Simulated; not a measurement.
# Si2B3: one candidate structure, part 2 of 3

Aim: relax Si2B3 from this start, Th3Ga2 type (P4/mbm, No. 127), and see where it ends.

DFT PBE, scalar-relativistic, plane waves, PAW.

### Step 3. A loose first relaxation

File input.yaml:

```yaml
crystal:
  lattice:
    - [5.8434909518, 0.0, 0.0]
    - [0.0, 5.8434909518, 0.0]
    - [0.0, 0.0, 3.0853632225]
  atoms:
    - { symbol: Si, position: [0.3827, 0.8827, 0.0] }
    - { symbol: Si, position: [0.1173, 0.3827, 0.0] }
    - { symbol: Si, position: [0.6173, 0.1173, 0.0] }
    - { symbol: Si, position: [0.8827, 0.6173, 0.0] }
    - { symbol: B, position: [0.0, 0.0, 0.0] }
    - { symbol: B, position: [0.5, 0.5, 0.0] }
    - { symbol: B, position: [0.1768, 0.6768, 0.5] }
    - { symbol: B, position: [0.3232, 0.1768, 0.5] }
    - { symbol: B, position: [0.8232, 0.3232, 0.5] }
    - { symbol: B, position: [0.6768, 0.8232, 0.5] }
basis:
  ecutwfc: 420
kpoints:
  mp_grid: { grid: [4, 4, 6] }
hamiltonian:
  xc: pbe
scf:
  occupations: { method: gaussian, width: 0.1 }
  lower_state_search: "off"
output:
  forces: true
  stress: true
  eigenvalues: true
relax:
  adjacent_minimum: "off"
  f_tol: 0.04
  max_steps: 70
  cell: { stress_tol: 0.4 }
```

Command:

```console
$ dft run input.yaml --threads 1 --pin off --max-ram 2560MiB --backend cpu --events-out ev --progress --plain --runs-dir out
```

What it wrote:

```text
Warning: RAYON_NUM_THREADS=1 ignored (pool sized by the plan → 1); use --threads N
Engine: dft, x86_64-unknown-linux-gnu
Pseudopotentials: kind: paw
Pseudopotential: Si, paw, valence charge 4, recommended cutoff 420 eV (normal), Si.paw
Pseudopotential: B, paw, valence charge 3, recommended cutoff 420 eV (normal), B.paw
Functional definition: PBE
  parameter kappa = 0.804
  parameter beta = 0.06672455060314922
  exchange = pbe_x(kappa = kappa, mu = beta*pi^2/3)
  correlation = pbe_c(beta = beta)
Crystal: 10 atoms, lattice volume = 105.354 Å³
Basis set: ecut = 420 eV, 2047 PW (Γ), exchange–correlation on 80×80×48 points (8 copies of the dense FFT grid, shifted against one another)
Bands: 27, of which v1, the nominal top of the filled ones, is band 17 counted from 1 (16 counted from 0)
Symmetry: 16 space group operations
Space group: P4/mbm (ITA 127), of the structure as read, at distance tolerance 4.7e-5 Å
k-points: 24 of 96
Non-local potential: Si, projectors of the file, l = 0: 2, l = 1: 2, l = 2: 2
Non-local potential: B, projectors of the file, l = 0: 2, l = 1: 2, l = 2: 1
PAW form: soft (Blöchl's): semilocal exchange-correlation on the pseudo side does not see the compensation charge
PAW one-centre angular grid: Si, 110 points (default); XC on 64 Gauss nodes
PAW one-centre angular grid: B, 110 points (default); XC on 64 Gauss nodes
Initial density: superposition of atomic densities (neutral atoms: chi_scale 0, normalization atom), corrected by the library's trained network
Initial wavefunctions: pseudopotential atomic-orbital guess
Functional: x = pbe(κ = 0.804, μ = 0.2195149727645171), c = pbe(β = 0.06672455060314922)
SCF iter   1: F=—  HF=-3462.457537 eV  |F-HF|=—  |Δ(HF+E_count)|=         —  Δρ=3.58e-3  dr2=1.62e-2  ethr=1.77e-3  ⟨swp⟩=5.6  Hψ=3312  notcnv=0  defer=2
preconditioner: auto → Kerker (q_TF=auto, 2.260 Å⁻¹)  [metal: Δε(μ)=0.025 eV  Ē_g=8.306 eV  σ=0.100 eV  W_gap=0.14  n_scr=14 (ndim 8)  ℏωp=21.1 eV  f_vac=0.000  D(μ)=4.73/eV (n_scr^D=38)]
SCF iter   2: F=—  HF=-3462.456674 eV  |F-HF|=—  |Δ(HF+E_count)|=   8.63e-4  Δρ=1.88e-3  dr2=3.06e-3  ethr=4.76e-5  ⟨swp⟩=1.4  Hψ=879  notcnv=0  defer=5
SCF iter   3: F=—  HF=-3462.456727 eV  |F-HF|=—  |Δ(HF+E_count)|=   5.28e-5  Δρ=5.71e-4  dr2=2.83e-4  ethr=9.00e-6  ⟨swp⟩=2.0  Hψ=951  notcnv=0  defer=5
SCF iter   4: F=—  HF=-3462.456731 eV  |F-HF|=—  |Δ(HF+E_count)|=   4.22e-6  Δρ=7.29e-5  dr2=3.89e-6  ethr=8.33e-7  ⟨swp⟩=2.3  Hψ=988  notcnv=0  defer=5
SCF iter   5: F=—  HF=-3462.456654 eV  |F-HF|=—  |Δ(HF+E_count)|=   7.75e-5  Δρ=1.06e-5  dr2=6.74e-8  ethr=1.14e-8  ⟨swp⟩=2.3  Hψ=996  notcnv=0  defer=5
SCF iter   6: F=-3462.456654 eV  HF=-3462.456654 eV  |F-HF|=4.43e-10  |Δ(HF+E_count)|=   2.87e-8  Δρ=1.27e-6  dr2=1.80e-9  ethr=1.98e-10  ⟨swp⟩=6.4  Hψ=2751  notcnv=0
SCF 1 converged in 6 iterations: F = -3462.456654 eV  dr2 = 1.80e-9
relax step   1: F+E_penalty+E_count = -3462.45665355 eV  Δ(F+E_penalty+E_count) = +0.000e0 eV  max|allowed force component| = 6.047e0 eV/Å  Δτ_max = 0.0000 Å  P = +0.526 GPa  Ω = 105.354 Å³  (6 SCF iters, dr2 threshold 1.00e-7 eV, accepted)
Crystal: 10 atoms, lattice volume = 99.685 Å³
Basis set: ecut = 420 eV, 1933 PW (Γ), exchange–correlation on 80×80×48 points (8 copies of the dense FFT grid, shifted against one another)
Initial density: handed on by an earlier stage of this run
Initial wavefunctions: those handed on with the density
iter 1 solved again at ethr=1.53e-3 eV; its pass at ethr=3.10e-3 eV (dr2=5.20e-1 eV) is discarded
SCF iter   1: F=—  HF=-3465.444979 eV  |F-HF|=—  |Δ(HF+E_count)|=         —  Δρ=1.88e-2  dr2=5.11e-1  ethr=1.53e-3  ⟨swp⟩=1.1  Hψ=4366  notcnv=0
preconditioner: auto → Kerker (q_TF=auto, 2.281 Å⁻¹)  [metal: Δε(μ)=0.032 eV  Ē_g=8.529 eV  σ=0.100 eV  W_gap=0.17  n_scr=14 (ndim 8)  ℏωp=21.7 eV  f_vac=0.000  D(μ)=3.85/eV (n_scr^D=38)]
SCF iter   2: F=—  HF=-3465.310671 eV  |F-HF|=—  |Δ(HF+E_count)|=   1.34e-1  Δρ=9.43e-3  dr2=1.25e-1  ethr=1.50e-3  ⟨swp⟩=2.2  Hψ=886  notcnv=0
SCF iter   3: F=—  HF=-3465.270781 eV  |F-HF|=—  |Δ(HF+E_count)|=   3.99e-2  Δρ=8.96e-4  dr2=6.83e-4  ethr=3.66e-4  ⟨swp⟩=2.2  Hψ=1197  notcnv=0
SCF iter   4: F=—  HF=-3465.270679 eV  |F-HF|=—  |Δ(HF+E_count)|=   1.02e-4  Δρ=2.31e-4  dr2=4.39e-5  ethr=2.01e-6  ⟨swp⟩=2.2  Hψ=1067  notcnv=0  defer=1
SCF iter   5: F=—  HF=-3465.270674 eV  |F-HF|=—  |Δ(HF+E_count)|=   4.48e-6  Δρ=5.55e-5  dr2=4.31e-6  ethr=1.29e-7  ⟨swp⟩=2.3  Hψ=975  notcnv=0  defer=1
SCF iter   6: F=-3465.270674 eV  HF=-3465.270674 eV  |F-HF|=1.36e-10  |Δ(HF+E_count)|=   4.99e-7  Δρ=9.44e-6  dr2=8.14e-8  ethr=2.94e-9  ⟨swp⟩=6.8  Hψ=2971  notcnv=0
SCF 2 converged in 6 iterations: F = -3465.270674 eV  dr2 = 8.14e-8
relax step   2: F+E_penalty+E_count = -3465.27067399 eV  Δ(F+E_penalty+E_count) = -2.814e0 eV  max|allowed force component| = 1.533e0 eV/Å  Δτ_max = 0.1388 Å  P = -0.176 GPa  Ω = 99.685 Å³  energy of the carried Pulay correction = +4.266e-3 eV  (6 SCF iters, dr2 threshold 1.00e-6 eV, accepted)
Crystal: 10 atoms, lattice volume = 97.970 Å³
Basis set: ecut = 420 eV, 1901 PW (Γ), exchange–correlation on 80×80×48 points (8 copies of the dense FFT grid, shifted against one another)
iter 1 solved again at ethr=3.25e-4 eV; its pass at ethr=3.10e-3 eV (dr2=1.10e-1 eV) is discarded
SCF iter   1: F=—  HF=-3465.626426 eV  |F-HF|=—  |Δ(HF+E_count)|=         —  Δρ=7.22e-3  dr2=1.11e-1  ethr=3.25e-4  ⟨swp⟩=1.2  Hψ=3790  notcnv=0
preconditioner: auto → Kerker (q_TF=auto, 2.287 Å⁻¹)  [metal: Δε(μ)=0.050 eV  Ē_g=8.642 eV  σ=0.100 eV  W_gap=0.28  n_scr=14 (ndim 8)  ℏωp=21.9 eV  f_vac=0.000  D(μ)=5.45/eV (n_scr^D=50)]
SCF iter   2: F=—  HF=-3465.602192 eV  |F-HF|=—  |Δ(HF+E_count)|=   2.42e-2  Δρ=3.49e-3  dr2=2.36e-2  ethr=3.25e-4  ⟨swp⟩=1.0  Hψ=649  notcnv=0
SCF iter   3: F=—  HF=-3465.595200 eV  |F-HF|=—  |Δ(HF+E_count)|=   6.99e-3  Δρ=4.85e-4  dr2=3.10e-4  ethr=6.93e-5  ⟨swp⟩=2.5  Hψ=985  notcnv=0
SCF iter   4: F=—  HF=-3465.595168 eV  |F-HF|=—  |Δ(HF+E_count)|=   3.16e-5  Δρ=1.49e-4  dr2=1.67e-5  ethr=9.13e-7  ⟨swp⟩=2.3  Hψ=1026  notcnv=0
SCF iter   5: F=-3465.595168 eV  HF=-3465.595168 eV  |F-HF|=2.45e-8  |Δ(HF+E_count)|=   8.67e-8  Δρ=2.28e-5  dr2=5.28e-7  ethr=2.94e-9  ⟨swp⟩=7.0  Hψ=3128  notcnv=0
SCF 3 converged in 5 iterations: F = -3465.595168 eV  dr2 = 5.28e-7
relax step   3: F+E_penalty+E_count = -3465.59516832 eV  Δ(F+E_penalty+E_count) = -3.245e-1 eV  max|allowed force component| = 7.175e-1 eV/Å  Δτ_max = 0.0530 Å  P = +1.586 GPa  Ω = 97.970 Å³  energy of the carried Pulay correction = +5.604e-3 eV  (5 SCF iters, dr2 threshold 1.00e-6 eV, accepted)
Crystal: 10 atoms, lattice volume = 98.810 Å³
Basis set: ecut = 420 eV, 1935 PW (Γ), exchange–correlation on 80×80×48 points (8 copies of the dense FFT grid, shifted against one another)
iter 1 solved again at ethr=5.27e-4 eV; its pass at ethr=3.10e-3 eV (dr2=1.79e-1 eV) is discarded
SCF iter   1: F=—  HF=-3465.803422 eV  |F-HF|=—  |Δ(HF+E_count)|=         —  Δρ=9.39e-3  dr2=1.83e-1  ethr=5.27e-4  ⟨swp⟩=1.1  Hψ=3850  notcnv=0
preconditioner: auto → Kerker (q_TF=auto, 2.284 Å⁻¹)  [metal: Δε(μ)=0.015 eV  Ē_g=8.580 eV  σ=0.100 eV  W_gap=0.09  n_scr=14 (ndim 8)  ℏωp=21.8 eV  f_vac=0.000  D(μ)=4.57/eV (n_scr^D=38)]
SCF iter   2: F=—  HF=-3465.765996 eV  |F-HF|=—  |Δ(HF+E_count)|=   3.74e-2  Δρ=4.47e-3  dr2=3.55e-2  ethr=5.27e-4  ⟨swp⟩=1.0  Hψ=649  notcnv=0
SCF iter   3: F=—  HF=-3465.756221 eV  |F-HF|=—  |Δ(HF+E_count)|=   9.78e-3  Δρ=8.14e-4  dr2=8.74e-4  ethr=1.04e-4  ⟨swp⟩=2.3  Hψ=969  notcnv=0
SCF iter   4: F=—  HF=-3465.756002 eV  |F-HF|=—  |Δ(HF+E_count)|=   2.18e-4  Δρ=1.84e-4  dr2=1.92e-5  ethr=2.57e-6  ⟨swp⟩=2.6  Hψ=1039  notcnv=0
SCF iter   5: F=-3465.756003 eV  HF=-3465.756003 eV  |F-HF|=4.23e-8  |Δ(HF+E_count)|=   3.61e-7  Δρ=1.63e-5  dr2=2.03e-7  ethr=2.94e-9  ⟨swp⟩=7.0  Hψ=3167  notcnv=0
SCF 4 converged in 5 iterations: F = -3465.756003 eV  dr2 = 2.03e-7
relax step   4: F+E_penalty+E_count = -3465.75600278 eV  Δ(F+E_penalty+E_count) = -1.608e-1 eV  max|allowed force component| = 4.920e-2 eV/Å  Δτ_max = 0.0652 Å  P = +0.820 GPa  Ω = 98.810 Å³  energy of the carried Pulay correction = +4.946e-3 eV  (5 SCF iters, dr2 threshold 1.00e-6 eV, accepted)
Crystal: 10 atoms, lattice volume = 99.686 Å³
Basis set: ecut = 420 eV, 1975 PW (Γ), exchange–correlation on 80×80×48 points (8 copies of the dense FFT grid, shifted against one another)
iter 1 solved again at ethr=1.90e-4 eV; its pass at ethr=3.10e-3 eV (dr2=6.45e-2 eV) is discarded
SCF iter   1: F=—  HF=-3465.765089 eV  |F-HF|=—  |Δ(HF+E_count)|=         —  Δρ=6.12e-3  dr2=6.98e-2  ethr=1.90e-4  ⟨swp⟩=1.1  Hψ=3678  notcnv=0
preconditioner: auto → Kerker (q_TF=auto, 2.281 Å⁻¹)  [metal: Δε(μ)=0.022 eV  Ē_g=8.545 eV  σ=0.100 eV  W_gap=0.12  n_scr=14 (ndim 8)  ℏωp=21.7 eV  f_vac=0.000  D(μ)=3.92/eV (n_scr^D=38)]
SCF iter   2: F=—  HF=-3465.750430 eV  |F-HF|=—  |Δ(HF+E_count)|=   1.47e-2  Δρ=2.55e-3  dr2=8.51e-3  ethr=1.90e-4  ⟨swp⟩=1.7  Hψ=731  notcnv=0
SCF iter   3: F=—  HF=-3465.748597 eV  |F-HF|=—  |Δ(HF+E_count)|=   1.83e-3  Δρ=7.53e-4  dr2=4.00e-4  ethr=2.50e-5  ⟨swp⟩=2.3  Hψ=919  notcnv=0
SCF iter   4: F=—  HF=-3465.748501 eV  |F-HF|=—  |Δ(HF+E_count)|=   9.63e-5  Δρ=5.22e-5  dr2=3.06e-6  ethr=1.18e-6  ⟨swp⟩=2.0  Hψ=995  notcnv=0
SCF iter   5: F=-3465.748500 eV  HF=-3465.748500 eV  |F-HF|=5.43e-9  |Δ(HF+E_count)|=   2.25e-7  Δρ=9.65e-6  dr2=8.43e-8  ethr=2.94e-9  ⟨swp⟩=6.0  Hψ=2953  notcnv=0
SCF 5 converged in 5 iterations: F = -3465.748500 eV  dr2 = 8.43e-8
relax step   5: F+E_penalty+E_count = -3465.74850049 eV  Δ(F+E_penalty+E_count) = +7.502e-3 eV  max|allowed force component| = 2.409e-2 eV/Å  Δτ_max = 0.0257 Å  P = -0.285 GPa  Ω = 99.686 Å³  energy of the carried Pulay correction = +4.266e-3 eV  (5 SCF iters, dr2 threshold 1.00e-6 eV, rejected (line search))
Crystal: 10 atoms, lattice volume = 99.409 Å³
Basis set: ecut = 420 eV, 1959 PW (Γ), exchange–correlation on 80×80×48 points (8 copies of the dense FFT grid, shifted against one another)
iter 1 solved again at ethr=6.62e-5 eV; its pass at ethr=3.10e-3 eV (dr2=2.25e-2 eV) is discarded
SCF iter   1: F=—  HF=-3465.775471 eV  |F-HF|=—  |Δ(HF+E_count)|=         —  Δρ=3.39e-3  dr2=2.19e-2  ethr=6.62e-5  ⟨swp⟩=1.2  Hψ=3580  notcnv=0
preconditioner: auto → Kerker (q_TF=auto, 2.282 Å⁻¹)  [metal: Δε(μ)=0.064 eV  Ē_g=8.554 eV  σ=0.100 eV  W_gap=0.33  n_scr=14 (ndim 8)  ℏωp=21.7 eV  f_vac=0.000  D(μ)=3.29/eV (n_scr^D=22)]
SCF iter   2: F=—  HF=-3465.770902 eV  |F-HF|=—  |Δ(HF+E_count)|=   4.57e-3  Δρ=1.43e-3  dr2=2.79e-3  ethr=6.45e-5  ⟨swp⟩=1.3  Hψ=689  notcnv=0
SCF iter   3: F=—  HF=-3465.770276 eV  |F-HF|=—  |Δ(HF+E_count)|=   6.26e-4  Δρ=4.28e-4  dr2=1.46e-4  ethr=8.21e-6  ⟨swp⟩=2.1  Hψ=903  notcnv=0
SCF iter   4: F=—  HF=-3465.770241 eV  |F-HF|=—  |Δ(HF+E_count)|=   3.44e-5  Δρ=3.63e-5  dr2=1.48e-6  ethr=4.28e-7  ⟨swp⟩=2.2  Hψ=1000  notcnv=0
SCF iter   5: F=—  HF=-3465.770219 eV  |F-HF|=—  |Δ(HF+E_count)|=   2.26e-5  Δρ=7.74e-6  dr2=6.49e-8  ethr=4.36e-9  ⟨swp⟩=2.5  Hψ=1062  notcnv=0
SCF iter   6: F=-3465.770219 eV  HF=-3465.770219 eV  |F-HF|=6.01e-10  |Δ(HF+E_count)|=   9.60e-9  Δρ=1.65e-6  dr2=2.46e-9  ethr=1.88e-11  ⟨swp⟩=5.1  Hψ=2523  notcnv=0
SCF 6 converged in 6 iterations: F = -3465.770219 eV  dr2 = 2.46e-9
relax step   6: F+E_penalty+E_count = -3465.77021869 eV  Δ(F+E_penalty+E_count) = -1.422e-2 eV  max|allowed force component| = 2.645e-2 eV/Å  Δτ_max = 0.0132 Å  P = -0.041 GPa  Ω = 99.409 Å³  energy of the carried Pulay correction = +4.480e-3 eV  (6 SCF iters, accepted)
Initial wavefunctions: pseudopotential atomic-orbital guess (no wavefunctions were taken with the density)
iter 1 solved again at ethr=8.98e-8 eV; its pass at ethr=3.10e-3 eV (dr2=3.05e-5 eV) is discarded
SCF iter   1: F=—  HF=-3465.766928 eV  |F-HF|=—  |Δ(HF+E_count)|=         —  Δρ=8.78e-5  dr2=7.54e-7  ethr=8.98e-8  ⟨swp⟩=3.0  Hψ=4905  notcnv=0
preconditioner: auto → Kerker (q_TF=auto, 2.282 Å⁻¹)  [metal: Δε(μ)=0.080 eV  Ē_g=8.551 eV  σ=0.100 eV  W_gap=0.40  n_scr=14 (ndim 8)  ℏωp=21.7 eV  f_vac=0.000  D(μ)=3.35/eV (n_scr^D=22)]
SCF iter   2: F=—  HF=-3465.766908 eV  |F-HF|=—  |Δ(HF+E_count)|=   1.96e-5  Δρ=4.70e-5  dr2=2.12e-7  ethr=2.22e-9  ⟨swp⟩=2.8  Hψ=1097  notcnv=0
SCF iter   3: F=-3465.766910 eV  HF=-3465.766910 eV  |F-HF|=2.11e-9  |Δ(HF+E_count)|=   1.83e-6  Δρ=2.40e-6  dr2=1.76e-9  ethr=1.88e-11  ⟨swp⟩=4.1  Hψ=3006  notcnv=0
SCF 7 converged in 3 iterations: F = -3465.766910 eV  dr2 = 1.76e-9
relax step   7: F+E_penalty+E_count = -3465.76691003 eV  Δ(F+E_penalty+E_count) = +3.309e-3 eV  max|allowed force component| = 2.691e-2 eV/Å  Δτ_max = 0.0000 Å  P = -0.085 GPa  Ω = 99.409 Å³  stress off target by 2.43e-1 GPa  SCF on the basis re-selected at this cell (its energy is not comparable with the rows above)  (3 SCF iters)
basis re-selected at this cell: Δ(F+E_penalty+E_count) = +3.309e-3 eV, ΔP = -0.044 GPa vs the last step (what re-selecting the basis moved, of the pressure what is left beyond the Pulay correction that the steps carried, after the strain that the cell walked since its last selection, with what the two solves' SCF thresholds leave and, on support functions, any second-order correction that the steps lacked; it is no measure of the basis error at this ecutwfc). This SCF's stress stands 2.43e-1 GPa from its target on what of the cell is left free (relax.cell.stress_tol is 4.00e-1 GPa) and its largest allowed force component is 2.69e-2 eV/Å (relax.f_tol is 4.00e-2 eV/Å): within both
SCF converged after 3 iterations
Free energy (F): -3465.766910 eV
Harris-Foulkes:  -3465.766910 eV  (|F-HF|=2.11e-9)
Internal energy: -3465.750152 eV  (E = F + TS)
E sigma→0 (E₀):  -3465.758531 eV
Entropy (-TS):   -0.016758 eV (-1.676 meV/atom)
Fermi energy:    10.648464 eV
--- Per-component energies (eV) ---
  E_band       = 156.312483
  E_kinetic    = 436.582880
  E_local      = -53.258639  (includes V_loc(G=0)·N_el)
  E_nonlocal   = 178.267561
  E_hartree    = 16.974920
  E_xc         = -412.365092
  E_vxc        = -414.935308  (∫ρ·V_xc dr)
  E_paw        = -2520.725764  (= ΣΔE_a)
  E_vpaw       = -24.293829  (= ΣTr[D̂ρ^β])
  E_aug_tail   = 0.000014  (compensation charges beyond the density's cutoff)
  E_ewald      = -1111.226032
  E_smearing   = -0.016758  (= −TS)
  E_closure    = 0.000000  (closes the sum)
  Σ components = -3465.766910   (vs F -3465.766910, Δ=0.00e0)
--- Forces (eV/Å), atoms counted from 1 ---
  atom   1  Si    -0.01449624    -0.01449624     0.00000000
  atom   2  Si     0.01449624    -0.01449624     0.00000000
  atom   3  Si     0.01449624     0.01449624    -0.00000000
  atom   4  Si    -0.01449624     0.01449624    -0.00000000
  atom   5  B      0.00000000     0.00000000     0.00000000
  atom   6  B      0.00000000     0.00000000     0.00000000
  atom   7  B     -0.02690558    -0.02690558    -0.00000000
  atom   8  B      0.02690558    -0.02690558     0.00000000
  atom   9  B      0.02690558     0.02690558     0.00000000
  atom  10  B     -0.02690558     0.02690558    -0.00000000
  max |Σ_I F_I| component: 1.39e-17 eV/Å
--- Stress (GPa, compression-positive) ---
       -0.006549      -0.000000       0.000000
       -0.000000      -0.006549      -0.000000
        0.000000      -0.000000      -0.242999
  P = ⅓ Tr σ = -0.0854 GPa (-0.854 kbar)
--- Band table (eV; the first three rows and the last of 24) ---
  k-point 0: bands = ["-4.6849", "-0.8307", "-0.8307", "-0.7929", "0.4487", "3.0228", "3.4641", "3.4641", "4.0304", "7.3589", "9.7271", "10.5454", "10.5454", "11.0223", "11.0223", "11.1285", "11.5559", "12.1379", "12.1379", "12.5254", "13.0203", "13.4554", "13.4554", "13.8657", "14.0644", "14.3753", "15.1371"]
  k-point 1: bands = ["-4.3110", "-0.4656", "-0.4656", "-0.4007", "0.7959", "3.3632", "3.8218", "3.8218", "4.2107", "5.0160", "8.1732", "8.1732", "8.7325", "9.9152", "10.7951", "11.0452", "11.0452", "11.5058", "11.9068", "13.0913", "13.0913", "13.2015", "13.2015", "13.2080", "15.2132", "15.3475", "15.3475"]
  k-point 2: bands = ["-3.2273", "0.5944", "0.5944", "0.7573", "1.6482", "1.7706", "4.2555", "4.7174", "4.7174", "5.4070", "5.4070", "5.4976", "5.7090", "6.9826", "8.6554", "9.5567", "9.5567", "10.0359", "12.3507", "12.7756", "12.7756", "12.8997", "13.7717", "13.7717", "15.2203", "15.7079", "15.8208"]
  k-point 23: bands = ["-0.1346", "-0.1346", "0.2541", "0.2541", "1.3501", "1.3501", "2.1566", "2.1566", "7.1636", "7.1636", "7.6704", "7.6704", "8.2788", "8.2788", "8.4350", "8.4350", "9.4140", "9.4140", "10.0018", "10.0018", "10.2768", "10.2768", "10.3468", "10.3468", "14.5225", "14.5225", "14.6887"]
--- Relaxed structure (6 steps of the walk, 5 accepted, 1 SCFs on fresh bases) ---
  F+E_penalty+E_count = -3465.76691003 eV   max|allowed force component| = 2.691e-2 eV/Å   (the final SCF, on the basis selected at the relaxed cell)
  cell:  # Å, volume = 99.4088 Å³
    - [5.666356494786454, 1.787133962505776e-33, 3.0976956441871816e-33]
    - [-4.169979245846812e-33, 5.666356494786454, 5.957113208352587e-34]
    - [1.950119357519157e-33, 3.145355773958786e-34, 3.0961144257324387]
  atoms:
    - { symbol: Si, position: [0.35009970196277146, 0.8500997019627715, -6.376693130459823e-34] }
    - { symbol: Si, position: [0.14990029803722854, 0.3500997019627715, 1.3500609714426501e-33] }
    - { symbol: Si, position: [0.6499002980372284, 0.14990029803722854, -1.105830672274714e-33] }
    - { symbol: Si, position: [0.8500997019627714, 0.6499002980372285, 1.1627967143884528e-33] }
    - { symbol: B, position: [-9.1285752517261e-19, 5.195124126998564e-20, 6.8558313604451366e-34] }
    - { symbol: B, position: [0.5, 0.5, 3.0965210225733455e-34] }
    - { symbol: B, position: [0.17073865294491058, 0.6707386529449106, 0.49999999999999994] }
    - { symbol: B, position: [0.3292613470550894, 0.17073865294491058, 0.49999999999999994] }
    - { symbol: B, position: [0.8292613470550895, 0.32926134705508947, 0.49999999999999994] }
    - { symbol: B, position: [0.6707386529449105, 0.8292613470550896, 0.49999999999999994] }
```

Run time: 68 s. Hardware: 1 thread of Intel Xeon Platinum 8259CL at 2.50GHz (Skylake/Cascade Lake), shared host; peak memory 0.44 GiB.

Step by step:

```
step  energy from step 1 (eV/cell)  largest force component (eV/Å)  pressure (GPa)  volume (Å³)
   1                        0.0000                          6.0470            0.53       105.35
   2                       -2.8140                          1.5327           -0.18        99.69
   3                       -3.1385                          0.7175            1.59        97.97
   4                       -3.2993                          0.0492            0.82        98.81
   5                       -3.2918                          0.0241           -0.28        99.69
   6                       -3.3136                          0.0264           -0.04        99.41
   7                       -3.3103                          0.0269           -0.09        99.41
```

Step 1 is the start. Step 7 repeats the geometry before it on a plane-wave basis chosen anew for that cell, so its energy need not be comparable with the rows above. Step 5 was tried and not accepted.

|  | before | after | change |
| --- | --- | --- | --- |
| a (Å) | 5.843 | 5.666 | -3.0 % |
| b (Å) | 5.843 | 5.666 | -3.0 % |
| c (Å) | 3.085 | 3.096 | +0.3 % |
| volume (Å³/atom) | 10.54 | 9.94 | -5.6 % |
| shortest distance (Å) | 1.939 | 2.112 | +9.0 % |
| space group (0.01 Å) | P4/mbm | P4/mbm | same |

Forces and stress were held to the start's 16 operations: a distortion of lower symmetry was not tested.

[end of part 2 of 3]
